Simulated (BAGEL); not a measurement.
# CH6OSSi (SMILES OC[SiH2]S) at RI-MP2/def2-SVP (density fitting with qzvpp-jkfit)

Aim: the energy change on altering one bond length of CH6OSSi at RI-MP2/def2-SVP (density fitting with qzvpp-jkfit), from 2 runs. 

The results are computed with BAGEL 1.2.2.

### Step 1. Starting point

CH6OSSi: 10 atoms, total charge 0, spin state singlet. SMILES: `OC[SiH2]S`. The shape is that of a PBE0-D4/def2-TZVP optimisation. This is one conformer, not always the lowest.

Bond lengths: O1–C2 1.420 Å, C2–Si3 1.886 Å, Si3–S4 2.134 Å, O1–H5 0.960 Å, C2–H6 1.098 Å, C2–H7 1.100 Å, Si3–H8 1.486 Å, Si3–H9 1.486 Å, S4–H10 1.346 Å. Some angles: O1–C2–Si3 107.3°, C2–Si3–S4 109.7°, O1–C2–H6 111.9°, O1–C2–H7 111.8°, Si3–C2–H6 109.0°, Si3–C2–H7 109.2°, C2–O1–H5 109.0°, C2–Si3–H8 109.2°, C2–Si3–H9 110.1°, S4–Si3–H8 111.8°.

### Step 2. A single-point energy at RI-MP2/def2-SVP (density fitting with qzvpp-jkfit)

Contents of calc.json:

```json
{ "bagel" : [

{
  "title" : "molecule",
  "basis" : "svp",
  "df_basis" : "qzvpp-jkfit",
  "angstrom" : "true",
  "geometry" : [
    { "atom" : "O", "xyz" : [   -0.745800,    0.787500,   -1.172200 ] },
    { "atom" : "C", "xyz" : [   -0.581100,    0.721600,    0.236300 ] },
    { "atom" : "Si", "xyz" : [    0.294800,   -0.903400,    0.621600 ] },
    { "atom" : "S", "xyz" : [    2.163700,   -0.972300,   -0.405600 ] },
    { "atom" : "H", "xyz" : [   -1.147600,    1.628600,   -1.401600 ] },
    { "atom" : "H", "xyz" : [    0.025700,    1.554000,    0.617100 ] },
    { "atom" : "H", "xyz" : [   -1.547200,    0.746100,    0.761500 ] },
    { "atom" : "H", "xyz" : [   -0.586600,   -2.037100,    0.241000 ] },
    { "atom" : "H", "xyz" : [    0.608400,   -0.982100,    2.071500 ] },
    { "atom" : "H", "xyz" : [    1.598700,   -0.594200,   -1.566800 ] }
  ]
},
{
  "title" : "hf"
},
{
  "title" : "mp2",
  "ncore" : 12
}

]}
```

Started as:

```
$ BAGEL_NUM_THREADS=1 BAGEL calc.json > calc.out
```

The program printed:

```text
* using 1 threads per process

  ===============================================================
  ===============================================================

  *** Geometry ***

  { "atom" : "O", "xyz" : [     -1.409358,      1.488159,     -2.215137 ] },
  { "atom" : "C", "xyz" : [     -1.098120,      1.363626,      0.446542 ] },
  { "atom" : "Si", "xyz" : [      0.557091,     -1.707179,      1.174654 ] },
  { "atom" : "S", "xyz" : [      4.088800,     -1.837381,     -0.766473 ] },
  { "atom" : "H", "xyz" : [     -2.168650,      3.077608,     -2.648640 ] },
  { "atom" : "H", "xyz" : [      0.048566,      2.936634,      1.166150 ] },
  { "atom" : "H", "xyz" : [     -2.923784,      1.409925,      1.439026 ] },
  { "atom" : "H", "xyz" : [     -1.108513,     -3.849561,      0.455424 ] },
  { "atom" : "H", "xyz" : [      1.149709,     -1.855900,      3.914568 ] },
  { "atom" : "H", "xyz" : [      3.021105,     -1.122875,     -2.960823 ] },

  Number of auxiliary basis functions:      516

  Since a DF basis is specified, we compute 2- and 3-index integrals:
    o Being stored without compression. Storage requirement is 0.036 GB

  Number of basis functions:       94
  Number of electrons      :       50

    * METHOD: MOLECULE                             0.28

  *** RHF ***

  === Nuclear Repulsion ===
   219.1096734076

      * DIIS with orbital gradients will be used.

  === RHF iteration (svp) ===
      0       -802.24582141          0.01390751           0.09
      1       -802.35903314          0.00783687           0.08
      2       -802.39411424          0.00139511           0.08
      3       -802.39584829          0.00032008           0.08
      4       -802.39593556          0.00008100           0.09
      5       -802.39594262          0.00001968           0.08
      6       -802.39594319          0.00000639           0.08
      7       -802.39594324          0.00000142           0.08
      8       -802.39594324          0.00000047           0.08
      9       -802.39594325          0.00000018           0.08
     10       -802.39594325          0.00000005           0.08
     11       -802.39594325          0.00000002           0.08
     12       -802.39594325          0.00000001           0.08
    * SCF iteration converged.

    * Permanent dipole moment:
           (    0.797224,    -0.818401,    -0.203764) a.u.

    * METHOD: HF                                   1.30

  *** RHF ***

  === Nuclear Repulsion ===
   219.1096734076

      * DIIS with orbital gradients will be used.

  === RHF iteration (svp) ===
      0       -802.39594325          0.00000000           0.08
    * SCF iteration converged.

    * Permanent dipole moment:
           (    0.797224,    -0.818402,    -0.203764) a.u.

  === DF-MP2 calculation ===

    * freezing 12 orbitals
    * 3-index integral transformation done
    * assembly done

      MP2 correlation energy:   -0.5588625515      0.05

      MP2 total energy:       -802.9548057966

    * METHOD: MP2                                  0.23

  ===============================================================
```

Wall time 1.9 s (1 thread of Arm Neoverse V1, shared host); peak memory 0.14 GiB.

### Step 3. The distorted shape at the same level

Contents of calc.json:

```json
{ "bagel" : [

{
  "title" : "molecule",
  "basis" : "svp",
  "df_basis" : "qzvpp-jkfit",
  "angstrom" : true,
  "geometry" : [
    { "atom" : "O", "xyz" : [      -0.795208,       0.807269,      -1.594735 ] },
    { "atom" : "C", "xyz" : [      -0.581100,       0.721600,       0.236300 ] },
    { "atom" : "Si", "xyz" : [       0.294800,      -0.903400,       0.621600 ] },
    { "atom" : "S", "xyz" : [       2.163700,      -0.972300,      -0.405600 ] },
    { "atom" : "H", "xyz" : [      -1.197008,       1.648369,      -1.824135 ] },
    { "atom" : "H", "xyz" : [       0.025700,       1.554000,       0.617100 ] },
    { "atom" : "H", "xyz" : [      -1.547200,       0.746100,       0.761500 ] },
    { "atom" : "H", "xyz" : [      -0.586600,      -2.037100,       0.241000 ] },
    { "atom" : "H", "xyz" : [       0.608400,      -0.982100,       2.071500 ] },
    { "atom" : "H", "xyz" : [       1.598700,      -0.594200,      -1.566800 ] }
  ]
},

{
  "title" : "hf"
},

{
  "title" : "mp2",
  "ncore" : 12
}

]}
```

Started as:

```
$ BAGEL_NUM_THREADS=1 BAGEL calc.json > calc.out
```

The program printed:

```text
* using 1 threads per process

  ===============================================================
  ===============================================================

  *** Geometry ***

  { "atom" : "O", "xyz" : [     -1.502725,      1.525517,     -3.013612 ] },
  { "atom" : "C", "xyz" : [     -1.098120,      1.363626,      0.446542 ] },
  { "atom" : "Si", "xyz" : [      0.557091,     -1.707179,      1.174654 ] },
  { "atom" : "S", "xyz" : [      4.088800,     -1.837381,     -0.766473 ] },
  { "atom" : "H", "xyz" : [     -2.262017,      3.114966,     -3.447116 ] },
  { "atom" : "H", "xyz" : [      0.048566,      2.936634,      1.166150 ] },
  { "atom" : "H", "xyz" : [     -2.923784,      1.409925,      1.439026 ] },
  { "atom" : "H", "xyz" : [     -1.108513,     -3.849561,      0.455424 ] },
  { "atom" : "H", "xyz" : [      1.149709,     -1.855900,      3.914568 ] },
  { "atom" : "H", "xyz" : [      3.021105,     -1.122875,     -2.960823 ] },

  Number of auxiliary basis functions:      516

  Since a DF basis is specified, we compute 2- and 3-index integrals:
    o Being stored without compression. Storage requirement is 0.036 GB

  Number of basis functions:       94
  Number of electrons      :       50

    * METHOD: MOLECULE                             0.28

  *** RHF ***

  === Nuclear Repulsion ===
   210.2752503273

      * DIIS with orbital gradients will be used.

  === RHF iteration (svp) ===
      0       -802.13142401          0.01606390           0.09
      1       -802.24381399          0.01171612           0.08
      2       -802.32496823          0.00177448           0.08
      3       -802.32777173          0.00057484           0.08
      4       -802.32805340          0.00011600           0.08
      5       -802.32807738          0.00004453           0.08
      6       -802.32808109          0.00001560           0.08
      7       -802.32808151          0.00000442           0.08
      8       -802.32808155          0.00000159           0.08
      9       -802.32808155          0.00000053           0.08
     10       -802.32808155          0.00000018           0.08
     11       -802.32808155          0.00000006           0.08
     12       -802.32808155          0.00000002           0.08
     13       -802.32808155          0.00000001           0.08
     14       -802.32808155          0.00000000           0.08
    * SCF iteration converged.

    * Permanent dipole moment:
           (    0.682349,    -0.717059,    -0.695467) a.u.

    * METHOD: HF                                   1.46

  *** RHF ***

  === Nuclear Repulsion ===
   210.2752503273

      * DIIS with orbital gradients will be used.

  === RHF iteration (svp) ===
      0       -802.32808155          0.00000000           0.08
    * SCF iteration converged.

    * Permanent dipole moment:
           (    0.682349,    -0.717059,    -0.695467) a.u.

  === DF-MP2 calculation ===

    * freezing 12 orbitals
    * 3-index integral transformation done
    * assembly done

      MP2 correlation energy:   -0.5707708079      0.05

      MP2 total energy:       -802.8988523600

    * METHOD: MP2                                  0.23

  ===============================================================
```

Run time: 2.1 s. Hardware: 1 thread of Arm Neoverse V1, shared host; peak memory 0.14 GiB.

### Step 4. Results

Level: RI-MP2/def2-SVP (density fitting with qzvpp-jkfit), 12 core orbitals frozen.

| quantity | value |
| --- | --- |
| first shape: total energy | -802.95481 Eh |
| first shape: correlation energy (12 core orbitals frozen) | -558.9 mEh |
| distorted shape: total energy | -802.89885 Eh |
| distorted shape: correlation energy (12 core orbitals frozen) | -570.8 mEh |
| energy change with the O1–C2 bond stretched from 1.420 to 1.846 Å | 1.523 eV |

**Reading.** With the O1–C2 bond stretched from 1.420 to 1.846 Å the energy rises by 1.52 eV (35 kcal/mol). The first shape isn't relaxed at this level, so the change isn't measured from a minimum.
